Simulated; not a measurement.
# CrCuTe3: from a guess to a relaxed structure, part 2 of 2

Aim: relax a trial structure of CrCuTe3 and see where it ends.

DFT PBE, scalar-relativistic, plane waves, PAW. Earlier steps stand in the parts before.

**5. A further run, with the input changed**

Contents of input.yaml:

```yaml
crystal:
  lattice:
    - [5.1712652569, 0.0, 0.0]
    - [0.0, 5.1712652569, 0.0]
    - [0.0, 0.0, 5.1712652569]
  atoms:
    - { symbol: Cr, position: [0.5, 0.5, 0.5], spin: 2.0 }
    - { symbol: Cu, position: [0.0, 0.0, 0.0] }
    - { symbol: Te, position: [0.5, 0.0, 0.0] }
    - { symbol: Te, position: [0.0, 0.5, 0.0] }
    - { symbol: Te, position: [0.0, 0.0, 0.5] }
basis:
  ecutwfc: 420
kpoints:
  mp_grid: { grid: [8, 8, 8] }
hamiltonian:
  xc: pbe
scf:
  occupations: { method: gaussian, width: 0.1 }
  max_iter: 100
output:
  forces: true
  eigenvalues: true
  stress: true
```

Command:

```sh
$ dft run input.yaml --threads 1 --pin off --max-ram 2560MiB --backend cpu --events-out ev --progress --plain --runs-dir out
```

The program printed:

```text
Error: inconsistent input (magnetization.spin_polarized): false but per-atom `spin:`, `per_species`, `initial_magnetization`, `magnetic_field`, or `spin_locking` is set
```

Wall time 0.03 s (1 thread of Arm Neoverse V1, shared host); peak memory 0.03 GiB.

**6. What went wrong**

The program refused the input before any cycle. The line that matters: «inconsistent input (magnetization.spin_polarized): false but per-atom `spin:`, `per_species`, `initial_magnetization`, `magnetic_field`, or `spin_locking` is set»

The suspect setting: magnetization.spin_polarized is missing. Moments need two spin channels, and the input asks for one.

Remedy: make the spin settings agree.

**7. Outcome**

The summary covers parts 1 to 2. Changes of volume or cell count from the first structure of part 1.

| quantity | value |
| --- | --- |
| symmetry at the end (tolerance 0.05 Å) | space group Pm-3m (No. 221) |
| conventional cell | a = 5.171 Å, b = 5.171 Å, c = 5.171 Å, α = 90.00°, β = 90.00°, γ = 90.00° |
| volume | 27.66 Å³/atom |
| energy over the elements | +0.67 eV/atom |
| gap on the mesh | none (metal) |
| total moment | 3.91 μB/cell |

What this shows: The space group Pm-3m (No. 221) is kept, and the volume per atom grows by 17.8 % from the first guess. The formation energy is positive, so the separate elements lie lower. No finished test with a distortion of lower symmetry is shown, so the end may be a saddle point. The runs treat Te without spin-orbit coupling. Other magnetic orders were not searched.
